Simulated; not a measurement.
# C2HCl2Si (SMILES C#C[Si](Cl)Cl): UB3LYP/cc-pVDZ

What is the electronic atomisation energy of C2HCl2Si at UB3LYP/cc-pVDZ? 

The calculation is run with an electronic-structure code.

69 further runs of the same task are left out: 69 set aside as unsound or not needed.

## 1. The molecule

C2HCl2Si has 6 atoms, charge 0, and is taken as a doublet. SMILES: `C#C[Si](Cl)Cl`. The coordinates come from a PBE0-D4/def2-TZVP relaxation.

Bond lengths: C1–C2 1.208 Å, C2–Si3 1.804 Å, Si3–Cl4 2.043 Å, Si3–Cl5 2.043 Å, C1–H6 1.066 Å. Angles: C1–C2–Si3 172.9°, C2–Si3–Cl4 109.7°, C2–Si3–Cl5 109.7°, Cl4–Si3–Cl5 110.2°, C2–C1–H6 179.0°.

## 2. The energy at UB3LYP/cc-pVDZ

File run.yaml:

```yaml
crystal:
  periodic: [false, false, false]
  atoms:
    - {symbol: C, position_ang: [1.324500, 0.483500, 1.111500]}
    - {symbol: C, position_ang: [0.521500, 0.095400, 0.297200]}
    - {symbol: Si, position_ang: [-0.504400, -0.583800, -1.021800]}
    - {symbol: Cl, position_ang: [-1.914000, -1.830600, -0.226100]}
    - {symbol: Cl, position_ang: [-1.406000, 0.937000, -2.046300]}
    - {symbol: H, position_ang: [2.020400, 0.834500, 1.839400]}
basis:
  gaussian: {orbitals: cc-pVDZ}
magnetization: {spin_polarized: true, initial_magnetization: 1}
hamiltonian: {xc: {name: B3LYP}}
accuracy: high
output: {orbitals: {seedname: orbitals}}
```

On the command line:

```sh
dft run run.yaml --threads 1 --pin off --max-ram 3480MiB --events-out events.jsonl --progress --plain --runs-dir runs
```

The log of the run:

```text
Warning: RAYON_NUM_THREADS=1 ignored (pool sized by the plan → 1); use --threads N
Functional definition: B3LYP
  name "B3LYP"
  parameter a0 = 0.2
  parameter ax = 0.72
  parameter ac = 0.81
  exchange = (1 - a0 - ax)*slater_x + ax*b88_x + a0*exact_x
  correlation = (1 - ac)*vwn_rpa_c + ac*lyp_c
1884 factors; integrals over basis functions are off by at most 3.9e-9 eV
mean field evaluation 1: about -35008.3722 eV, gradient 3.0e1 eV
mean field evaluation 2: about -34991.7102 eV, gradient 5.6e1 eV
mean field evaluation 4: about -35013.5819 eV, gradient 1.0e1 eV
mean field evaluation 8: about -35014.2250 eV, gradient 5.3e-1 eV
mean field evaluation 16: about -35014.2274 eV, gradient 5.4e-4 eV
mean field evaluation 32: about -35014.2274 eV, gradient 2.0e-8 eV
mean field -35014.22735216 eV, -1286.7491216960 hartree, gradient 2.0e-8 eV, S^2 0.752609; 0 other end points of the search recorded, 0 dependent functions left out
reference -35014.22739239 eV, -1286.7491231745 hartree; 31, 30 occupied and 56, 57 virtual orbitals, 1884 factors
Total energy: -35014.22739239 eV, -1286.7491231745 hartree
```

Run time: 18 s. Hardware: 1 thread of Arm Neoverse V2, shared host; peak memory 0.46 GiB.

## 3. The C atom, same level

File in.yaml:

```yaml
crystal:
  periodic: [false, false, false]
  atoms:
    - {symbol: C, position_ang: [0.000000, 0.000000, 0.000000]}
basis:
  gaussian:
    orbitals: cc-pVDZ
magnetization:
  spin_polarized: true
  initial_magnetization: 2
hamiltonian:
  xc: {name: B3LYP}
accuracy: high
```

Run the same way, it converges to -37.85197 Eh (log not shown).

## 4. The Cl atom

File molecule.yaml:

```yaml
crystal:
  periodic: [false, false, false]
  atoms:
    - {symbol: Cl, position_ang: [0.000000, 0.000000, 0.000000]}
basis:
  gaussian:
    orbitals: cc-pVDZ
accuracy: high
hamiltonian:
  xc: {name: B3LYP}
magnetization:
  spin_polarized: true
  initial_magnetization: 1
```

Run the same way, it converges to -460.15846 Eh (log not shown).

## 5. The H atom, same level

File in.yaml:

```yaml
crystal:
  periodic: [false, false, false]
  atoms:
    - {symbol: H, position_ang: [0.000000, 0.000000, 0.000000]}
basis:
  gaussian: {orbitals: cc-pVDZ}
magnetization: {spin_polarized: true, initial_magnetization: 1}
hamiltonian: {xc: {name: B3LYP}}
accuracy: high
```

Run the same way, it converges to -0.50126 Eh (log not shown).

## 6. The Si atom at the same level

File molecule.yaml:

```yaml
crystal:
  periodic: [false, false, false]
  atoms:
    - {symbol: Si, position_ang: [0.000000, 0.000000, 0.000000]}
basis:
  gaussian: {orbitals: cc-pVDZ}
magnetization: {spin_polarized: true, initial_magnetization: 2}
hamiltonian: {xc: {name: B3LYP}}
accuracy: high
```

Run the same way, it converges to -289.38865 Eh (log not shown).

## 7. Outcome

Level: UB3LYP/cc-pVDZ.

| quantity | value |
| --- | --- |
| molecule: total energy | -1286.74912 Eh |
| molecule: HOMO energy (highest over α and β) | -6.30 eV |
| molecule: LUMO energy (lowest over α and β) | -3.43 eV |
| molecule: ⟨S²⟩ | 0.753 |
| C atom: total energy | -37.85197 Eh |
| C atom: ⟨S²⟩ | 2.002 |
| Cl atom: total energy | -460.15846 Eh |
| Cl atom: ⟨S²⟩ | 0.752 |
| H atom: total energy | -0.50126 Eh |
| H atom: ⟨S²⟩ | 0.750 |
| Si atom: total energy | -289.38865 Eh |
| Si atom: ⟨S²⟩ | 2.003 |
| electronic atomisation energy | 22.812 eV |

What this shows: Taking the molecule apart into free atoms costs 22.81 eV (2201 kJ/mol), before zero-point energy and without spin-orbit coupling.
